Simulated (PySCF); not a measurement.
# TiHSCl3 (SMILES [SH][Ti]([Cl])([Cl])[Cl]): levels of theory compared

Aim: a comparison of 5 runs (HF/3-21G, PBE0/STO-3G, B2PLYP/6-31G, PBE0/6-31G*, B3LYP/6-31G*) of TiHSCl3. The job is set up through a Python script.

The calculation is run with PySCF 2.14.0.

### 1 The structure to begin with

The species is TiHSCl3 (6 atoms), meant as a singlet with charge 0. SMILES: `[SH][Ti]([Cl])([Cl])[Cl]`. The coordinates come from a PBE0-D4/def2-TZVP relaxation.

Bond lengths: S1–Ti2 2.254 Å, Ti2–Cl3 2.162 Å, Ti2–Cl4 2.173 Å, Ti2–Cl5 2.173 Å, S1–H6 1.350 Å. Angles: S1–Ti2–Cl3 104.5°, S1–Ti2–Cl4 109.3°, S1–Ti2–Cl5 109.2°, Cl3–Ti2–Cl4 112.3°, Cl3–Ti2–Cl5 112.4°, Cl4–Ti2–Cl5 109.0°, Ti2–S1–H6 90.3°.

### 2 Energy and forces at HF/3-21G (run 1)

Contents of input.xyz:

```xyz
6
Cl3HSTi
S     -0.927500     0.679700     1.423300
Ti     0.383700    -0.272900    -0.142500
Cl     1.935300    -1.269400     0.985400
Cl    -0.800200    -1.662300    -1.320800
Cl     1.173700     1.271500    -1.450400
H     -1.722900     1.189100     0.458700
```

Contents of input.py:

```python
from pyscf import gto, scf

mol = gto.Mole()
mol.atom = 'input.xyz'
mol.verbose = 4
mol.max_memory = 1860
mol.basis = '3-21g'
mol.build()

mf = scf.RHF(mol)
mf.conv_tol = 1e-10
mf.kernel()
if not mf.converged:
    mf = mf.newton().run(mf.mo_coeff, mf.mo_occ)

e_tot = mf.e_tot
print(f'total energy: {e_tot:.8f} hartree')
grad = mf.nuc_grad_method().kernel()
mf.analyze()
```

The run is started by

```sh
$ OMP_NUM_THREADS=1 python input.py
```

What it wrote:

```text
PySCF version 2.14.0

[... 93 lines left out ...]
MO #1   energy= -182.449509636282  occ= 2
[... 15 lines left out ...]
MO #17  energy= -8.00666913912199  occ= 2
[... 15 lines left out ...]
MO #33  energy= -1.02601896496578  occ= 2
[... 15 lines left out ...]
MO #49  energy= -0.0183101853664014 occ= 0
[... 15 lines left out ...]
MO #65  energy= 0.792103023440691  occ= 0
[... 15 lines left out ...]
MO #81  energy= 1.73436311038597   occ= 0
[... 90 lines left out ...]
Dipole moment(X, Y, Z, Debye): -1.22239,  0.83191, -0.20230
```

Wall time 6 s (1 thread of Intel Xeon at 2.70GHz, shared host); peak memory 0.16 GiB.

### 3 Energy and gradient at PBE0/STO-3G (run 2)

Contents of calc.py:

```python
from pyscf import gto, dft

mol = gto.M(
    atom='''
S   -0.927500   0.679700   1.423300
Ti   0.383700  -0.272900  -0.142500
Cl   1.935300  -1.269400   0.985400
Cl  -0.800200  -1.662300  -1.320800
Cl   1.173700   1.271500  -1.450400
H   -1.722900   1.189100   0.458700
''',
    basis='sto-3g',
    spin=0,
    max_memory=1860,
    verbose=3,
)

mf = dft.RKS(mol)
mf.xc = 'pbe0'
mf.grids.level = 5
mf.conv_tol = 1e-10
mf.kernel()
if not mf.converged:
    mf = mf.newton().run(mf.mo_coeff, mf.mo_occ)

etot = mf.e_tot
print(f'total energy: {etot:.8f} hartree')
grad = mf.nuc_grad_method().kernel()
dip = mf.dip_moment()
pop, q = mf.mulliken_pop()
```

The run is started by

```sh
$ OMP_NUM_THREADS=1 python calc.py
```

What it wrote:

```text
converged SCF energy = -2600.3422396565
total energy: -2600.34223966 hartree
[... 9 lines left out ...]
Dipole moment(X, Y, Z, Debye): -1.45080,  1.02049,  0.66301
[... 62 lines left out ...]
charge of    5H =      0.02894
```

Wall time 20 s (1 thread of Intel Xeon at 2.70GHz, shared host); peak memory 0.56 GiB.

### 4 The energy at B2PLYP/6-31G (run 3)

Contents of input.py:

```python
# [SH][Ti]([Cl])([Cl])[Cl]
from pyscf import gto, dft, mp

mol = gto.M(
    atom=[
    ('S', (-0.927500, 0.679700, 1.423300)),
    ('Ti', (0.383700, -0.272900, -0.142500)),
    ('Cl', (1.935300, -1.269400, 0.985400)),
    ('Cl', (-0.800200, -1.662300, -1.320800)),
    ('Cl', (1.173700, 1.271500, -1.450400)),
    ('H', (-1.722900, 1.189100, 0.458700)),
],
    verbose=3,
    max_memory=1860,
    basis='6-31g',
)

calc0 = dft.RKS(mol)
calc0.xc = '0.53*HF + 0.47*B88, 0.73*LYP'
calc0.conv_tol = 1e-10
calc0.grids.level = 5
calc0.kernel()
if not calc0.converged:
    calc0 = calc0.newton().run(calc0.mo_coeff, calc0.mo_occ)

pt = mp.MP2(calc0, frozen=25).run()
e_tot = calc0.e_tot + 0.27 * pt.e_corr
print('PT2 part  %.8f' % (0.27 * pt.e_corr))
print('E = %.10f Eh' % e_tot)
calc0.analyze()
```

The run is started by

```sh
$ OMP_NUM_THREADS=1 python input.py
```

What it wrote:

```text
converged SCF energy = -2627.80546500343
[... 15 lines left out ...]
MO #11  energy= -9.94637634915627  occ= 2
[... 13 lines left out ...]
MO #25  energy= -6.24772468891044  occ= 2
[... 13 lines left out ...]
MO #39  energy= -0.450496455628413 occ= 2
[... 13 lines left out ...]
MO #53  energy= 0.061654418214194  occ= 0
[... 13 lines left out ...]
MO #67  energy= 0.55536602436231   occ= 0
[... 13 lines left out ...]
MO #81  energy= 1.11856087581318   occ= 0
[... 7 lines left out ...]
Dipole moment(X, Y, Z, Debye): -1.12761,  0.77094, -0.13500
```

Run time: 25 s. Hardware: 1 thread of Intel Xeon at 2.70GHz, shared host; peak memory 0.45 GiB.

Run 4 isn't shown in full; the table further down has it.

### 5 Energy and forces at B3LYP/6-31G(d) (Cartesian functions) (run 5)

Contents of input.py:

```python
# [SH][Ti]([Cl])([Cl])[Cl]
from pyscf import gto, dft

system = gto.M(
    atom=[
    ('S', (-0.927500, 0.679700, 1.423300)),
    ('Ti', (0.383700, -0.272900, -0.142500)),
    ('Cl', (1.935300, -1.269400, 0.985400)),
    ('Cl', (-0.800200, -1.662300, -1.320800)),
    ('Cl', (1.173700, 1.271500, -1.450400)),
    ('H', (-1.722900, 1.189100, 0.458700)),
],
    max_memory=1860,
    verbose=4,
    basis='6-31g*',
    cart=True,
)

myscf = dft.RKS(system, xc='b3lyp')
myscf.conv_tol = 1e-10
myscf.grids.level = 5
myscf.kernel()
if not myscf.converged:
    myscf = myscf.newton().run(myscf.mo_coeff, myscf.mo_occ)

e_final = myscf.e_tot
print('E(%s) = %.9f' % ('B3LYP', e_final))
grad = myscf.nuc_grad_method().kernel()
myscf.analyze()
```

The run is started by

```sh
$ OMP_NUM_THREADS=1 python input.py
```

What it wrote:

```text
PySCF version 2.14.0

[... 116 lines left out ...]
MO #12  energy= -9.48125310081226  occ= 2
[... 20 lines left out ...]
MO #33  energy= -0.752485632495102 occ= 2
[... 20 lines left out ...]
MO #54  energy= 0.0376794620284474 occ= 0
[... 20 lines left out ...]
MO #75  energy= 0.562886927650248  occ= 0
[... 20 lines left out ...]
MO #96  energy= 1.06586044646522   occ= 0
[... 20 lines left out ...]
MO #117 energy= 5.2328936201368    occ= 0
[... 126 lines left out ...]
Dipole moment(X, Y, Z, Debye): -0.83676,  0.57660, -0.04090
```

Run time: 81 s. Hardware: 1 thread of Intel Xeon at 2.70GHz, shared host; peak memory 1.2 GiB.

### 6 The series

| run | level | integration grid | task | energy (Eh) | dipole moment (D) | HOMO energy (eV) | LUMO energy (eV) | wall time |
| --- | --- | --- | --- | --- | --- | --- | --- | --- |
| 1 | HF/3-21G | – | gradient | -2612.489477 | 1.49 | -11.90 | -1.03 | 6 s |
| 2 | PBE0/STO-3G | 5 | gradient | -2600.342240 | 1.89 | -5.74 | 0.62 | 20 s |
| 3 | B2PLYP/6-31G | 5 | energy | -2627.982488 | 1.37 | -9.71 | -2.80 | 25 s |
| 4 | PBE0/6-31G* (spherical functions) | 5 | gradient | -2628.152430 | 1.11 | -8.47 | -3.87 | 77 s |
| 5 | B3LYP/6-31G* (Cartesian functions) | 5 | gradient | -2629.050324 | 1.02 | -8.13 | -3.87 | 81 s |

### 7 Summary of results

| quantity | value |
| --- | --- |
| run 5: total energy | -2629.05032 Eh |
| run 5: dipole moment | 1.02 D |
| run 5: HOMO energy | -8.13 eV |
| run 5: LUMO energy | -3.87 eV |
| run 5: HOMO–LUMO gap | 4.26 eV |
| run 5: largest force on an atom | 0.327 eV/Å |

What this shows: The dipole moment (its size) runs from 1.02 D (B3LYP/6-31G*) to 1.89 D (PBE0/STO-3G). The two ends differ in method and basis. The HOMO–LUMO gap runs from 4.26 eV (B3LYP/6-31G*) to 10.87 eV (HF/3-21G). Totals of different functionals can't be ranked against each other. In run 2 the basis is minimal, so the values are rough. All runs together took 3.5 min, the longest 81 s.
